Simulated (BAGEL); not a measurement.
**GaH2ClO2 (SMILES [OH][Ga]([OH])[Cl]): HF/STO-3G (density fitting with qzvpp-jkfit)**

What is the energy change on altering one bond length of GaH2ClO2 at HF/STO-3G (density fitting with qzvpp-jkfit)? 

Program for the calculation: BAGEL 1.2.2.

### Step 1. The structure to begin with

The species is GaH2ClO2 (6 atoms), meant as a singlet with charge 0. As SMILES, `[OH][Ga]([OH])[Cl]`. The shape is that of a PBE0-D4/def2-TZVP optimisation. This is one conformer, not always the lowest.

Bond lengths: O1–Ga2 1.772 Å, Ga2–O3 1.766 Å, Ga2–Cl4 2.121 Å, O1–H5 0.960 Å, O3–H6 0.961 Å. Angles: O1–Ga2–O3 119.7°, O1–Ga2–Cl4 121.3°, O3–Ga2–Cl4 119.0°, Ga2–O1–H5 113.7°, Ga2–O3–H6 112.5°.

### Step 2. The energy at HF/STO-3G (density fitting with qzvpp-jkfit)

calc.json

```json
{ "bagel": [

{
  "title": "molecule",
  "basis": "sto-3g",
  "df_basis": "qzvpp-jkfit",
  "angstrom": true,
  "geometry": [
    { "atom": "O", "xyz": [      -0.318900,       1.428400,      -0.310500 ] },
    { "atom": "Ga", "xyz": [      -0.083500,      -0.317000,      -0.112700 ] },
    { "atom": "O", "xyz": [       1.066000,      -0.913800,       1.087500 ] },
    { "atom": "Cl", "xyz": [      -1.158500,      -1.714500,      -1.292500 ] },
    { "atom": "H", "xyz": [      -0.962300,       1.656200,      -0.985700 ] },
    { "atom": "H", "xyz": [       1.499300,      -0.203200,       1.567700 ] }
  ]
},

{ "title": "hf" },

{ "title": "print", "file": "orbitals.molden", "orbitals": true }

]}
```

Launch:

```
$ BAGEL_NUM_THREADS=1 BAGEL calc.json > calc.out
```

Standard output:

```text
* using 1 threads per process

  ===============================================================
  ===============================================================

  *** Geometry ***

  { "atom" : "O", "xyz" : [     -0.602634,      2.699285,     -0.586760 ] },
  { "atom" : "Ga", "xyz" : [     -0.157792,     -0.599043,     -0.212972 ] },
  { "atom" : "O", "xyz" : [      2.014448,     -1.726832,      2.055077 ] },
  { "atom" : "Cl", "xyz" : [     -2.189248,     -3.239935,     -2.442471 ] },
  { "atom" : "H", "xyz" : [     -1.818483,      3.129764,     -1.862703 ] },
  { "atom" : "H", "xyz" : [      2.833266,     -0.383992,      2.962524 ] },

  Number of auxiliary basis functions:      584

  Since a DF basis is specified, we compute 2- and 3-index integrals:
    o Being stored without compression. Storage requirement is 0.007 GB

  Number of basis functions:       39
  Number of electrons      :       66

    * METHOD: MOLECULE                             0.19

  *** RHF ***

  === Nuclear Repulsion ===
   363.8838082747

      * DIIS with orbital gradients will be used.

  === RHF iteration (sto-3g) ===
      0      -2504.28696683          0.01478302           0.04
      1      -2504.39082099          0.00557303           0.04
      2      -2504.40498535          0.00081044           0.04
      3      -2504.40567256          0.00020220           0.04
      4      -2504.40575434          0.00010377           0.04
      5      -2504.40578137          0.00003456           0.04
      6      -2504.40578455          0.00001225           0.04
      7      -2504.40578480          0.00000668           0.04
      8      -2504.40578493          0.00000250           0.04
      9      -2504.40578495          0.00000077           0.04
     10      -2504.40578495          0.00000031           0.04
     11      -2504.40578495          0.00000011           0.04
     12      -2504.40578495          0.00000005           0.04
     13      -2504.40578495          0.00000002           0.05
     14      -2504.40578495          0.00000001           0.05
     15      -2504.40578495          0.00000001           0.04
    * SCF iteration converged.

    * Permanent dipole moment:
           (   -0.233189,    -0.946602,    -0.274645) a.u.

    * METHOD: HF                                   0.76

    * METHOD: PRINT                                0.00

  ===============================================================
```

Wall time 1.3 s (1 thread of Intel Xeon 6975P-C (Granite Rapids), shared host); peak memory 0.088 GiB.

### Step 3. The distorted shape

input.json

```json
{ "bagel": [

{
  "title": "molecule",
  "basis": "sto-3g",
  "df_basis": "qzvpp-jkfit",
  "angstrom": true,
  "geometry": [
    { "atom": "O", "xyz": [      -0.389526,       1.952062,      -0.369845 ] },
    { "atom": "Ga", "xyz": [      -0.083500,      -0.317000,      -0.112700 ] },
    { "atom": "O", "xyz": [       1.066000,      -0.913800,       1.087500 ] },
    { "atom": "Cl", "xyz": [      -1.158500,      -1.714500,      -1.292500 ] },
    { "atom": "H", "xyz": [      -1.032926,       2.179862,      -1.045045 ] },
    { "atom": "H", "xyz": [       1.499300,      -0.203200,       1.567700 ] }
  ]
},

{
  "title": "hf"
},

{
  "title": "print",
  "file": "orbitals.molden",
  "orbitals": true
}

]}
```

Launch:

```
$ BAGEL_NUM_THREADS=1 BAGEL input.json > input.out
```

Standard output:

```text
* using 1 threads per process

  ===============================================================
  ===============================================================

  *** Geometry ***

  { "atom" : "O", "xyz" : [     -0.736097,      3.688863,     -0.698906 ] },
  { "atom" : "Ga", "xyz" : [     -0.157792,     -0.599043,     -0.212972 ] },
  { "atom" : "O", "xyz" : [      2.014448,     -1.726832,      2.055077 ] },
  { "atom" : "Cl", "xyz" : [     -2.189248,     -3.239935,     -2.442471 ] },
  { "atom" : "H", "xyz" : [     -1.951947,      4.119342,     -1.974849 ] },
  { "atom" : "H", "xyz" : [      2.833266,     -0.383992,      2.962524 ] },

  Number of auxiliary basis functions:      584

  Since a DF basis is specified, we compute 2- and 3-index integrals:
    o Being stored without compression. Storage requirement is 0.007 GB

  Number of basis functions:       39
  Number of electrons      :       66

    * METHOD: MOLECULE                             0.19

  *** RHF ***

  === Nuclear Repulsion ===
   340.9319283456

      * DIIS with orbital gradients will be used.

  === RHF iteration (sto-3g) ===
      0      -2504.07838094          0.01992735           0.04
      1      -2504.21013631          0.01467015           0.04
      2      -2504.30099070          0.00200422           0.04
      3      -2504.30474043          0.00100017           0.04
      4      -2504.30596362          0.00040477           0.04
      5      -2504.30629381          0.00017353           0.04
      6      -2504.30636290          0.00006660           0.04
      7      -2504.30637440          0.00003324           0.04
      8      -2504.30637728          0.00001678           0.04
      9      -2504.30637788          0.00000831           0.04
     10      -2504.30637805          0.00000345           0.04
     11      -2504.30637807          0.00000173           0.04
     12      -2504.30637807          0.00000074           0.04
     13      -2504.30637807          0.00000036           0.04
     14      -2504.30637808          0.00000021           0.04
     15      -2504.30637808          0.00000010           0.04
     16      -2504.30637808          0.00000005           0.04
     17      -2504.30637808          0.00000002           0.04
     18      -2504.30637808          0.00000001           0.04
     19      -2504.30637808          0.00000001           0.04
    * SCF iteration converged.

    * Permanent dipole moment:
           (   -0.307852,    -0.687522,    -0.346120) a.u.

    * METHOD: HF                                   0.90

    * METHOD: PRINT                                0.00

  ===============================================================
```

Run time: 1.4 s. Hardware: 1 thread of Intel Xeon 6975P-C (Granite Rapids), shared host; peak memory 0.087 GiB.

### Step 4. Summary of results

Level: HF/STO-3G (density fitting with qzvpp-jkfit).

| quantity | value |
| --- | --- |
| first shape: total energy | -2504.40578 Eh |
| first shape: dipole moment | 2.57 D |
| first shape: HOMO energy | -8.69 eV |
| first shape: LUMO energy | 5.66 eV |
| first shape: HOMO–LUMO gap | 14.36 eV |
| distorted shape: total energy | -2504.30638 Eh |
| distorted shape: dipole moment | 2.11 D |
| distorted shape: HOMO energy | -7.72 eV |
| distorted shape: LUMO energy | 4.87 eV |
| distorted shape: HOMO–LUMO gap | 12.59 eV |
| energy change with the O1–Ga2 bond stretched from 1.772 to 2.304 Å | 2.705 eV |

With the O1–Ga2 bond stretched from 1.772 to 2.304 Å the energy rises by 2.70 eV (62 kcal/mol). The first shape isn't relaxed at this level, so the change isn't measured from a minimum. The minimal basis adds a large error of its own.
